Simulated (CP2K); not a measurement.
**CH4BNOSi (SMILES OB1C=N[SiH2]1) at PM3**

What is the vertical singlet–triplet gap of CH4BNOSi at PM3? 

Program for the calculation: CP2K 2026.2.

1 further run of the same task is left out (it didn't finish).

### 1 The structure to begin with

CH4BNOSi has 9 atoms, charge 0, and is taken as a singlet. As SMILES, `OB1C=N[SiH2]1`. Geometry: relaxed at GFN2-xTB. This is one conformer, not always the lowest.

Bond lengths: O1–B2 1.336 Å, B2–C3 1.564 Å, C3–N4 1.285 Å, B2–Si5 1.977 Å, N4–Si5 1.796 Å, O1–H6 0.958 Å, C3–H7 1.086 Å, Si5–H8 1.463 Å, Si5–H9 1.466 Å. Some angles: O1–B2–C3 125.5°, O1–B2–Si5 139.8°, C3–B2–Si5 84.2°, B2–C3–N4 100.7°, C3–N4–Si5 100.6°, B2–Si5–N4 71.2°, B2–O1–H6 119.3°, B2–C3–H7 138.8°, N4–C3–H7 119.6°, B2–Si5–H8 122.5°.

### 2 Energy and gradient at PM3

Input file qs.inp:

```
&GLOBAL
  PROJECT qs
  RUN_TYPE ENERGY_FORCE
  PRINT_LEVEL MEDIUM
&END

&FORCE_EVAL
  METHOD QUICKSTEP
  &DFT
    &QS
      METHOD PM3
      EPS_DEFAULT 1.0E-10
      &SE
        &COULOMB
          CUTOFF [angstrom] 50
          RC_RANGE [angstrom] 0
        &END
        &EXCHANGE
          CUTOFF [angstrom] 50
          RC_RANGE [angstrom] 0
        &END
      &END
    &END
    &POISSON
      PERIODIC NONE
      POISSON_SOLVER ANALYTIC
    &END
    &SCF
      SCF_GUESS ATOMIC
      EPS_SCF 1.0E-07
      MAX_SCF 100
      ADDED_MOS 2
      &DIAGONALIZATION
        ALGORITHM STANDARD
      &END
      &MIXING
        METHOD DIRECT_P_MIXING
        ALPHA 0.4
      &END
    &END
    &PRINT
      &MOMENTS
        PERIODIC F
        REFERENCE COM
        MAX_MOMENT 1
      &END
      &MO ON
        ENERGIES T
        OCCUPATION_NUMBERS T
        NDIGITS 6
        &EACH
          QS_SCF 0
        &END
        ADD_LAST NUMERIC
      &END
      &HIRSHFELD OFF
      &END
    &END
  &END
  &SUBSYS
    &CELL
      ABC 13.7 13.5 13.8
      PERIODIC NONE
    &END
    &COORD
      O     -0.412630     1.692860    -1.118940
      B      0.107550     0.766570    -0.309160
      C      1.086060    -0.373390    -0.743150
      N      0.579750    -1.374340    -0.116450
      Si    -0.465870    -0.526380     1.072060
      H     -1.203830     2.160050    -0.849140
      H      1.880410    -0.537710    -1.464980
      H      0.218470    -0.658710     2.358560
      H     -1.789900    -1.148950     1.171210
    &END
    &TOPOLOGY
      &CENTER_COORDINATES
      &END
    &END
  &END
  &PRINT
    &FORCES ON
    &END
  &END
&END
```

Launch:

```bash
$ OMP_NUM_THREADS=1 cp2k.psmp -i qs.inp > qs.out 2>&1
```

The program printed:

```text
CP2K| version string:                                       CP2K version 2026.2
[...]
 GLOBAL| Method name                                                        CP2K
[...]
 GLOBAL| Run type                                                   ENERGY_FORCE
[...]
                             - Atoms:                                          9
[...]
                             - Spherical basis functions:                     24
[...]
 Number of electrons:                                                         26
[...]
     1 P_Mix/Diag. 0.40E+00    0.0     0.75582067       -22.1065000615 -2.21E+01
[...]
    27 DIIS/Diag.  0.10E-06    0.0     0.00000008       -28.1587952514 -7.11E-15
  *** SCF run converged in    27 steps ***
  Core-core repulsion energy [eV]:                           1556.08832197554671
  Core Hamiltonian energy [eV]:                             -1207.89725226388236
  Two-electron integral energy [eV]:                        -2228.86171246915046
  Electronic energy [eV]:                                   -2322.32810849845782
  Total energy [eV]:                                         -766.23978652291078
  Atomic reference energy [eV]:                               764.89275594237404
  Heat of formation [kcal/mol]:                               -31.06326559463663
[...]
 SE_DIPOLE| Moment [Debye]          1.32086975      -2.91289137      -0.75050457
 SE_DIPOLE| Derivative [a.u.]       0.00000000       0.00000000       0.00000000
 ENERGY| Total FORCE_EVAL ( QS ) energy [hartree]            -28.158795251359273
 FORCES| Atomic forces [hartree/bohr]
 FORCES|   Atom     x               y               z               |f|
 FORCES|      1  5.58675599E-03  4.51086549E-03 -6.21871031E-03   9.49905826E-03
 FORCES|      2 -2.31565564E-02  1.43438244E-02  7.16997261E-04   2.72485869E-02
 FORCES|      3 -2.87052104E-03  1.45700193E-03 -1.94917447E-03   3.76324684E-03
 FORCES|      4  1.15616024E-02 -2.10840719E-02 -3.44008742E-03   2.42907995E-02
 FORCES|      5  1.92167679E-03 -3.34345960E-03 -2.37458168E-03   4.52881905E-03
 FORCES|      6  1.38216493E-02 -1.40761105E-02  8.71034231E-03   2.15649007E-02
 FORCES|      7 -1.09004235E-04  6.72290499E-03 -3.34352169E-03   7.50922571E-03
 FORCES|      8  1.10636435E-03  7.18939416E-03  8.39101713E-03   1.11049808E-02
 FORCES|      9 -7.86196723E-03  4.27965111E-03 -4.92281131E-04   8.96483592E-03
 FORCES| Sum     2.87964097E-16 -1.08940634E-15 -9.50628465E-16
 FORCES| Total atomic force                                       1.47425370E-15
[...]
```

Wall time 0.28 s (1 thread of Arm Neoverse V1, shared host).

### 3 The triplet

Input file gas.inp:

```
&GLOBAL
   PROJECT gas
   RUN_TYPE ENERGY_FORCE
   PRINT_LEVEL MEDIUM
&END GLOBAL

&FORCE_EVAL
   METHOD Quickstep
   &DFT
      MULTIPLICITY 3
      UKS T
      &QS
         METHOD PM3
         EPS_DEFAULT 1.0E-10
         &SE
            &COULOMB
               CUTOFF [angstrom] 50
               RC_RANGE [angstrom] 0
            &END COULOMB
            &EXCHANGE
               CUTOFF [angstrom] 50
               RC_RANGE [angstrom] 0
            &END EXCHANGE
         &END SE
      &END QS
      ! no periodic images
      &POISSON
         PERIODIC NONE
         POISSON_SOLVER ANALYTIC
      &END POISSON
      ! SCF settings
      &SCF
         SCF_GUESS ATOMIC
         EPS_SCF 1.0E-07
         MAX_SCF 100
         ADDED_MOS 4
         &DIAGONALIZATION
            ALGORITHM STANDARD
         &END DIAGONALIZATION
         &MIXING
            METHOD DIRECT_P_MIXING
            ALPHA 0.4
         &END MIXING
      &END SCF
      &PRINT
         &MOMENTS
            PERIODIC F
            REFERENCE COM
            MAX_MOMENT 1
         &END MOMENTS
         &MO ON
            ENERGIES T
            OCCUPATION_NUMBERS T
            NDIGITS 6
            &EACH
               QS_SCF 0
            &END EACH
            ADD_LAST NUMERIC
         &END MO
         &HIRSHFELD OFF
         &END HIRSHFELD
      &END PRINT
   &END DFT
   ! atoms, cell and kinds
   &SUBSYS
      ! vacuum box
      &CELL
         ABC 13.7 13.5 13.8
         PERIODIC NONE
      &END CELL
      &COORD
         O     -0.412630     1.692860    -1.118940
         B      0.107550     0.766570    -0.309160
         C      1.086060    -0.373390    -0.743150
         N      0.579750    -1.374340    -0.116450
         Si    -0.465870    -0.526380     1.072060
         H     -1.203830     2.160050    -0.849140
         H      1.880410    -0.537710    -1.464980
         H      0.218470    -0.658710     2.358560
         H     -1.789900    -1.148950     1.171210
      &END COORD
      &TOPOLOGY
         &CENTER_COORDINATES
         &END CENTER_COORDINATES
      &END TOPOLOGY
   &END SUBSYS
   ! extra output
   &PRINT
      &FORCES ON
      &END FORCES
   &END PRINT
&END FORCE_EVAL
```

Launch:

```bash
$ OMP_NUM_THREADS=1 cp2k.psmp -i gas.inp -o gas.out
```

The program printed:

```text
CP2K| version string:                                       CP2K version 2026.2
[...]
 GLOBAL| Method name                                                        CP2K
[...]
 GLOBAL| Run type                                                   ENERGY_FORCE
[...]
                             - Atoms:                                          9
[...]
                             - Spherical basis functions:                     24
[...]
 Number of electrons:                                                         14
[...]
     1 P_Mix/Diag. 0.40E+00    0.0     0.38205103       -22.1065000615 -2.21E+01
[...]
    44 DIIS/Diag.  0.56E-07    0.0     0.00000008       -28.1007442140 -1.49E-13
  *** SCF run converged in    44 steps ***
  Core-core repulsion energy [eV]:                           1556.08832197554671
  Core Hamiltonian energy [eV]:                             -1204.93538430316994
  Two-electron integral energy [eV]:                        -2231.62615026885169
  Electronic energy [eV]:                                   -2320.74845943759601
  Total energy [eV]:                                         -764.66013746204908
  Atomic reference energy [eV]:                               764.89275594237404
  Heat of formation [kcal/mol]:                                 5.36431001712986
[...]
 SE_DIPOLE| Moment [Debye]          1.18208534      -1.14997046      -1.30049672
 SE_DIPOLE| Derivative [a.u.]       0.00000000       0.00000000       0.00000000
 ENERGY| Total FORCE_EVAL ( QS ) energy [hartree]            -28.100744213999839
 FORCES| Atomic forces [hartree/bohr]
 FORCES|   Atom     x               y               z               |f|
 FORCES|      1  2.75618056E-03  1.06399103E-02 -9.92379027E-03   1.48083030E-02
 FORCES|      2 -1.31529462E-02 -1.68540392E-02 -7.62605453E-03   2.26983554E-02
 FORCES|      3  2.95488786E-02  4.57540616E-02 -3.92601954E-02   6.71411448E-02
 FORCES|      4 -3.48552169E-02 -3.06504474E-02  3.22961622E-02   5.65453638E-02
 FORCES|      5  7.09697985E-03 -1.59858109E-02  5.27035119E-03   1.82671803E-02
 FORCES|      6  1.53451003E-02 -1.33422135E-02  9.95457337E-03   2.26402362E-02
 FORCES|      7  6.06978236E-04  1.11770189E-02 -1.86144348E-04   1.11950357E-02
 FORCES|      8 -3.17153021E-04  7.54506538E-03  1.00478393E-02   1.25693147E-02
 FORCES|      9 -7.02880144E-03  1.71645484E-03 -5.72741562E-04   7.25798180E-03
 FORCES| Sum     7.28583860E-17  1.36002321E-15  4.99600361E-16
 FORCES| Total atomic force                                       1.45071430E-15
[...]
```

Wall time 0.36 s (1 thread of Arm Neoverse V1, shared host).

### 4 Results

Level: PM3.

```
                                          quantity           value
                             singlet: total energy    -28.15880 Eh
                            singlet: dipole moment          3.29 D
                              singlet: HOMO energy        -8.72 eV
                              singlet: LUMO energy        -0.67 eV
                            singlet: HOMO–LUMO gap         8.05 eV
singlet: heat of formation at this unrelaxed shape  -31.1 kcal/mol
                 singlet: largest force on an atom      1.401 eV/Å
                             triplet: total energy    -28.10074 Eh
                            triplet: dipole moment          2.10 D
       triplet: HOMO energy (highest over α and β)        -7.09 eV
        triplet: LUMO energy (lowest over α and β)        -1.51 eV
triplet: heat of formation at this unrelaxed shape    5.4 kcal/mol
                 triplet: largest force on an atom      3.453 eV/Å
  vertical energy of the triplet above the singlet        1.580 eV
```

**Reading.** At this shape the triplet lies 1.58 eV (36 kcal/mol) above the singlet. The largest force (singlet) is 1.40 eV/Å: the shape isn't a stationary point for this species at this level.
